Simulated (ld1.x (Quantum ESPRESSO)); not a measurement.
# Pseudopotential generation for terbium: TM, PBEsol, part 2 of 2

Do these settings give a usable potential? It is generated, then checked for transferability, scattering, ghosts and hardness.

ld1.x (Quantum ESPRESSO) 7.5; PBEsol, scalar-relativistic. Step numbers count through all parts.

**3. Configuration tests**

Tb.test.in reads:

```
 &input
   title='Tb', zed=65., rel=1, dft='PBESOL', iswitch=2,
   config='[Xe] 4f9 5d0 6s2 6p0'
 /
 &test
   file_pseudo='Tb.UPF', nconf=8,
   configts(1)='4f9 5d0 6s2 6p0',
   configts(2)='4f9 5d0 6s1 6p0',
   configts(3)='4f9 5d0 6s0 6p0',
   configts(4)='4f8 5d0 6s0 6p0',
   configts(5)='4f9 5d0 6s1.5 6p0',
   configts(6)='4f8 5d1 6s2 6p0',
   configts(7)='4f9 5d1 6s0 6p0',
   configts(8)='4f8 5d0 6s2 6p0'
 /
```

Command:

```console
$ ld1.x < Tb.test.in > Tb.test.out
```

Tb.test.out, the pseudopotential blocks, each with the warnings that came before it:

```text
     Warning: convergence not achieved
     ---------------------- Testing the pseudopotential ----------------------

     Tb
     scalar relativistic calculation

     atomic number is 65.00   valence charge is 11.00
     dft =PBESOL   lsd =0 sic =0 latt =0  beta=0.20 tr2=1.0E-14
     mesh =1263 r(mesh) =  99.54529 xmin = -7.00 dx = 0.01250

     n l     nl             e AE (Ry)        e PS (Ry)    De AE-PS (Ry)
     4 3     4F   1( 9.00)       -0.22576       -0.22499       -0.00076
     3 2     5D   1( 0.00)       -0.09690       -0.09687       -0.00003
     1 0     6S   1( 2.00)       -0.27360       -0.27358       -0.00002
     2 1     6P   1( 0.00)       -0.08480       -0.08480       -0.00000

     eps = 6.4E-12  iter =201

     Etot =  -23410.029872 Ry,  -11705.014936 Ha, -318509.682433 eV
     Etotps =   -93.414559 Ry,     -46.707280 Ha,   -1270.969825 eV

     Ekin =     333.642908 Ry,     166.821454 Ha,    4539.443017 eV
     Encl =    -173.181578 Ry,     -86.590789 Ha,   -2356.255406 eV
     Ehrt =      95.606316 Ry,      47.803158 Ha,    1300.790196 eV
     Ecxc =     -15.584675 Ry,      -7.792337 Ha,    -212.040301 eV
     Epseu=    -333.897530 Ry,    -166.948765 Ha,   -4542.907330 eV

     ---------------------- End of pseudopotential test ----------------------

     Warning: convergence not achieved
     Warning: n=4, l=3 expected 0 nodes, found 1
     ---------------------- Testing the pseudopotential ----------------------

     Tb
     scalar relativistic calculation

     atomic number is 65.00   valence charge is 11.00
     dft =PBESOL   lsd =0 sic =0 latt =0  beta=0.20 tr2=1.0E-14
     mesh =1263 r(mesh) =  99.54529 xmin = -7.00 dx = 0.01250

     n l     nl             e AE (Ry)        e PS (Ry)    De AE-PS (Ry)
     4 3     4F   1( 9.00)       -0.69342       -0.69019       -0.00323
     3 2     5D   1( 0.00)       -0.51242       -0.50833       -0.00408
     1 0     6S   1( 1.00)       -0.64166       -0.64007       -0.00158
     2 1     6P   1( 0.00)       -0.39401       -0.39467        0.00065

     eps = 9.1E-11  iter =201

     Etot =  -23409.575763 Ry,  -11704.787881 Ha, -318503.503969 eV
     Etotps =   -92.960637 Ry,     -46.480318 Ha,   -1264.793895 eV
     dEtot_ae =       0.454109 Ry
     dEtot_ps =       0.453922 Ry,   Delta E=       0.000186 Ry

     Ekin =     334.220977 Ry,     167.110488 Ha,    4547.308048 eV
     Encl =    -168.125518 Ry,     -84.062759 Ha,   -2287.464199 eV
     Ehrt =      90.791369 Ry,      45.395685 Ha,    1235.279511 eV
     Ecxc =     -15.321606 Ry,      -7.660803 Ha,    -208.461065 eV
     Epseu=    -334.525860 Ry,    -167.262930 Ha,   -4551.456190 eV

     ---------------------- End of pseudopotential test ----------------------

     ---------------------- Testing the pseudopotential ----------------------

     Tb
     scalar relativistic calculation

     atomic number is 65.00   valence charge is 11.00
     dft =PBESOL   lsd =0 sic =0 latt =0  beta=0.20 tr2=1.0E-14
     mesh =1263 r(mesh) =  99.54529 xmin = -7.00 dx = 0.01250

     n l     nl             e AE (Ry)        e PS (Ry)    De AE-PS (Ry)
     4 3     4F   1( 9.00)       -1.23856       -1.24197        0.00342
     3 2     5D   1( 0.00)       -0.99389       -0.96738       -0.02651  !
     1 0     6S   1( 0.00)       -1.04021       -1.00829       -0.03193  !
     2 1     6P   1( 0.00)       -0.72765       -0.70055       -0.02710  !

     eps = 4.0E-15  iter =  7

     Etot =  -23408.736860 Ry,  -11704.368430 Ha, -318492.090118 eV
     Etotps =   -92.134510 Ry,     -46.067255 Ha,   -1253.553870 eV
     dEtot_ae =       1.293011 Ry
     dEtot_ps =       1.280049 Ry,   Delta E=       0.012962 Ry

     Ekin =     335.390073 Ry,     167.695036 Ha,    4563.214404 eV
     Encl =    -162.221996 Ry,     -81.110998 Ha,   -2207.142695 eV
     Ehrt =      85.565940 Ry,      42.782970 Ha,    1164.183917 eV
     Ecxc =     -15.087150 Ry,      -7.543575 Ha,    -205.271136 eV
     Epseu=    -335.781376 Ry,    -167.890688 Ha,   -4568.538360 eV

     ---------------------- End of pseudopotential test ----------------------

     ---------------------- Testing the pseudopotential ----------------------

     Tb
     scalar relativistic calculation

     atomic number is 65.00   valence charge is 11.00
     dft =PBESOL   lsd =0 sic =0 latt =0  beta=0.20 tr2=1.0E-14
     mesh =1263 r(mesh) =  99.54529 xmin = -7.00 dx = 0.01250

     n l     nl             e AE (Ry)        e PS (Ry)    De AE-PS (Ry)
     4 3     4F   1( 8.00)       -2.51896       -2.89315        0.37419  !
     3 2     5D   1( 0.00)       -1.81811       -1.81982        0.00171
     1 0     6S   1( 0.00)       -1.66302       -1.75361        0.09059  !
     2 1     6P   1( 0.00)       -1.25860       -1.23195       -0.02665  !

     eps = 2.9E-15  iter =  9

     Etot =  -23406.874176 Ry,  -11703.437088 Ha, -318466.747008 eV
     Etotps =   -90.091562 Ry,     -45.045781 Ha,   -1225.758149 eV
     dEtot_ae =       3.155696 Ry
     dEtot_ps =       3.322997 Ry,   Delta E=      -0.167301 Ry

     Ekin =     313.186839 Ry,     156.593420 Ha,    4261.124022 eV
     Encl =    -147.398977 Ry,     -73.699488 Ha,   -2005.465241 eV
     Ehrt =      71.075620 Ry,      35.537810 Ha,     967.033069 eV
     Ecxc =     -13.555916 Ry,      -6.777958 Ha,    -184.437638 eV
     Epseu=    -313.399128 Ry,    -156.699564 Ha,   -4264.012360 eV

     ---------------------- End of pseudopotential test ----------------------

     Warning: convergence not achieved
     ---------------------- Testing the pseudopotential ----------------------

     Tb
     scalar relativistic calculation

     atomic number is 65.00   valence charge is 11.00
     dft =PBESOL   lsd =0 sic =0 latt =0  beta=0.20 tr2=1.0E-14
     mesh =1263 r(mesh) =  99.54529 xmin = -7.00 dx = 0.01250

     n l     nl             e AE (Ry)        e PS (Ry)    De AE-PS (Ry)
     4 3     4F   1( 9.00)       -0.44870       -0.44617       -0.00253
     3 2     5D   1( 0.00)       -0.29494       -0.29364       -0.00129
     1 0     6S   1( 1.50)       -0.45264       -0.45244       -0.00020
     2 1     6P   1( 0.00)       -0.23376       -0.23425        0.00048

     eps = 9.4E-11  iter =201

     Etot =  -23409.848906 Ry,  -11704.924453 Ha, -318507.220266 eV
     Etotps =   -93.233556 Ry,     -46.616778 Ha,   -1268.507150 eV
     dEtot_ae =       0.180966 Ry
     dEtot_ps =       0.181003 Ry,   Delta E=      -0.000037 Ry

     Ekin =     333.889330 Ry,     166.944665 Ha,    4542.795761 eV
     Encl =    -170.768197 Ry,     -85.384099 Ha,   -2323.419689 eV
     Ehrt =      93.263170 Ry,      46.631585 Ha,    1268.910075 eV
     Ecxc =     -15.454223 Ry,      -7.727111 Ha,    -210.265415 eV
     Epseu=    -334.163636 Ry,    -167.081818 Ha,   -4546.527882 eV

     ---------------------- End of pseudopotential test ----------------------

     BEWARE! Errors in PS-KS equations
     Warning: n=1, l=0 expected 0 nodes, found 2
     Warning: n=3, l=2 expected 0 nodes, found 1
     ---------------------- Testing the pseudopotential ----------------------

     Tb
     scalar relativistic calculation

     atomic number is 65.00   valence charge is 11.00
     dft =PBESOL   lsd =0 sic =0 latt =0  beta=0.20 tr2=1.0E-14
     mesh =1263 r(mesh) =  99.54529 xmin = -7.00 dx = 0.01250

     n l     nl             e AE (Ry)        e PS (Ry)    De AE-PS (Ry)
     4 3     4F   1( 8.00)       -0.66181       -0.66181        0.00000
     3 2     5D   1( 1.00)       -0.17974       -0.22083        0.04109  !
     1 0     6S   1( 2.00)       -0.30987       -0.32809        0.01821  !
     2 1     6P   1( 0.00)       -0.09648       -0.02894       -0.06753  !

     eps = 1.1E-23  iter =  4

     Etot =  -23409.727137 Ry,  -11704.863568 Ha, -318505.563513 eV
     Etotps =    -6.171469 Ry,      -3.085734 Ha,     -83.967111 eV
     dEtot_ae =       0.302735 Ry
     dEtot_ps =      87.243090 Ry,   Delta E=     -86.940355 Ry

     Ekin =      -6.171469 Ry,      -3.085734 Ha,     -83.967111 eV
     Encl =       0.000000 Ry,       0.000000 Ha,       0.000000 eV
     Ehrt =       0.000000 Ry,       0.000000 Ha,       0.000000 eV
     Ecxc =       0.000000 Ry,       0.000000 Ha,       0.000000 eV

     ---------------------- End of pseudopotential test ----------------------

     ---------------------- Testing the pseudopotential ----------------------

     Tb
     scalar relativistic calculation

     atomic number is 65.00   valence charge is 11.00
     dft =PBESOL   lsd =0 sic =0 latt =0  beta=0.20 tr2=1.0E-14
     mesh =1263 r(mesh) =  99.54529 xmin = -7.00 dx = 0.01250

     n l     nl             e AE (Ry)        e PS (Ry)    De AE-PS (Ry)
     4 3     4F   1( 9.00)       -0.56751       -0.54850       -0.01901  !
     3 2     5D   1( 1.00)       -0.42773       -0.42823        0.00050
     1 0     6S   1( 0.00)       -0.57897       -0.57054       -0.00842  !
     2 1     6P   1( 0.00)       -0.34826       -0.34433       -0.00393

     eps = 8.9E-15  iter = 10

     Etot =  -23409.435115 Ry,  -11704.717557 Ha, -318501.590351 eV
     Etotps =   -92.823512 Ry,     -46.411756 Ha,   -1262.928223 eV
     dEtot_ae =       0.594757 Ry
     dEtot_ps =       0.591047 Ry,   Delta E=       0.003710 Ry

     Ekin =     334.182381 Ry,     167.091191 Ha,    4546.782924 eV
     Encl =    -169.376449 Ry,     -84.688224 Ha,   -2304.483983 eV
     Ehrt =      92.170481 Ry,      46.085240 Ha,    1254.043277 eV
     Ecxc =     -15.405405 Ry,      -7.702702 Ha,    -209.601206 eV
     Epseu=    -334.394521 Ry,    -167.197260 Ha,   -4549.669235 eV

     ---------------------- End of pseudopotential test ----------------------

     Warning: convergence not achieved
     ---------------------- Testing the pseudopotential ----------------------

     Tb
     scalar relativistic calculation

     atomic number is 65.00   valence charge is 11.00
     dft =PBESOL   lsd =0 sic =0 latt =0  beta=0.20 tr2=1.0E-14
     mesh =1263 r(mesh) =  99.54529 xmin = -7.00 dx = 0.01250

     n l     nl             e AE (Ry)        e PS (Ry)    De AE-PS (Ry)
     4 3     4F   1( 8.00)       -1.30324       -1.51211        0.20887  !
     3 2     5D   1( 0.00)       -0.72415       -0.70952       -0.01463  !
     1 0     6S   1( 2.00)       -0.76145       -0.76316        0.00172
     2 1     6P   1( 0.00)       -0.47066       -0.44759       -0.02307  !

     eps = 1.3E-11  iter =201

     Etot =  -23409.287514 Ry,  -11704.643757 Ha, -318499.582138 eV
     Etotps =   -92.561764 Ry,     -46.280882 Ha,   -1259.366957 eV
     dEtot_ae =       0.742358 Ry
     dEtot_ps =       0.852795 Ry,   Delta E=      -0.110437 Ry

     Ekin =     311.205146 Ry,     155.602573 Ha,    4234.161718 eV
     Encl =    -161.528239 Ry,     -80.764120 Ha,   -2197.703657 eV
     Ehrt =      83.304997 Ry,      41.652498 Ha,    1133.422224 eV
     Ecxc =     -14.314866 Ry,      -7.157433 Ha,    -194.763671 eV
     Epseu=    -311.228802 Ry,    -155.614401 Ha,   -4234.483572 eV

     ---------------------- End of pseudopotential test ----------------------
```

1 test gave no usable energy difference (4f8 5d1 6s2 6p0).

The tests as a table, with energies relative to 4f9 5d0 6s2 6p0. A star marks tests that logged a warning.

```tsv
valence configuration	charge	ΔE all-electron (eV)	error AE − PS (meV)
4f9 5d0 6s1 6p0 *	+1	6.178	+2.5
4f9 5d0 6s0 6p0	+2	17.592	+176
4f8 5d0 6s0 6p0	+3	42.935	-2276
4f9 5d0 6s1.5 6p0 *	+0.5	2.462	-0.5
4f9 5d1 6s0 6p0	+1	8.092	+50
4f8 5d0 6s2 6p0 *	+1	10.100	-1503
```

**4. Logarithmic derivatives**

Taken from the files of the generation run. The phase is arctan(r·u′/u) with u = r·R, unwrapped, with energies in Ry. A pole is an energy at which the radial function vanishes at the test radius. The pseudo phase is shifted by a multiple of π to meet the all-electron one at the reference energy. Levels narrower than the energy grid can be missing from the poles. The last column is the largest difference on the grid between −1 and +1 Ry.

| channel | radius (bohr) | reference (Ry) | poles AE | poles PS | window around the reference with phases within 0.05 rad (Ry) | largest difference near zero (rad) |
| --- | --- | --- | --- | --- | --- | --- |
| s | 4.19 | -0.27 | 0.37, 3.71 | 0.30, 1.64, 4.52 | below 0.5 | 0.536 |
| p | 4.19 | -0.08 | -1.82, 1.05, 4.61 | 0.91, 3.17 | -1.8 to 1.1 | 0.035 |
| d | 4.19 | -0.10 | 0.12, 2.38 | 0.14, 3.27 | below 0.4 | 0.379 |
| f | 4.19 | -0.23 | -0.23, 1.74, 4.49 | -0.23, 2.63 | below 0.2 | 1.118 |

Phases (rad) along the scan:

| E (Ry) | f AE | f PS | p AE | p PS |
| --- | --- | --- | --- | --- |
| -2.00 | 1.415 | 1.416 | 1.373 | -1.754 |
| -1.52 | 1.397 | 1.399 | -1.775 | -1.786 |
| -1.04 | 1.370 | 1.373 | -1.836 | -1.842 |
| -0.56 | 1.324 | 1.333 | -1.968 | -1.972 |
| -0.08 | -1.877 | -1.854 | -2.652 | -2.652 |
| 0.40 | -2.134 | -2.015 | -4.394 | -4.416 |
| 0.88 | -3.764 | -2.646 | -4.668 | -4.703 |
| 1.36 | -4.565 | -4.190 | -4.779 | -4.869 |
| 1.84 | -4.739 | -4.547 | -4.892 | -5.609 |
| 2.32 | -4.882 | -4.665 | -5.191 | -7.619 |
| 2.80 | -5.426 | -4.735 | -7.126 | -7.794 |
| 3.28 | -7.515 | -4.800 | -7.653 | -7.870 |
| 3.76 | -7.747 | -4.899 | -7.767 | -7.938 |
| 4.24 | -7.826 | -5.250 | -7.823 | -8.065 |
| 4.72 | -7.878 | -7.314 | -7.862 | -9.135 |

**5. Cutoff and ghost test in a Bessel basis**

This step uses the generator's waves and projectors in a separate script. Basis: spherical Bessel functions vanishing at 20 bohr, q² up to the cutoff; potential fixed at the reference.

Even at 400 Ry an occupied level stays 27 mRy from its reference, so no cutoffs are read. The ghost test is not conclusive.

**6. What came out**

What follows sums up all 2 parts.

| quantity | value |
| --- | --- |
| cutoffs | not determined |
| bound ghosts | not determined |
| largest miss of a reference level | 10 meV (4f) |
| largest test error (AE − PS) | -2276 meV, for 4f8 5d0 6s0 6p0 (1 test unsolved) |
| largest phase difference near zero energy, channels read | 1.118 rad |

**Reading.** The worst unpolarised test, 4f8 5d0 6s0 6p0, is off by 2276 meV on 42.9 eV; by total energies transferability rates as poor. Of the tests 1 gave no usable energy difference, which is a warning in itself. Even at 400 Ry an occupied level stays 27 mRy from its reference, so no cutoffs are read. Ghosts could not be judged. The pseudo curves have a pole with no partner nearby in the atom's: s at 1.64 Ry. At positive energy that is a spurious or a displaced resonance. These are tests on the free atom; a crystal test is still owed.

Cost: the calculation behind this took 3.2 s of wall time on one thread of Arm Neoverse V2. The machine was shared, so the time is rough.
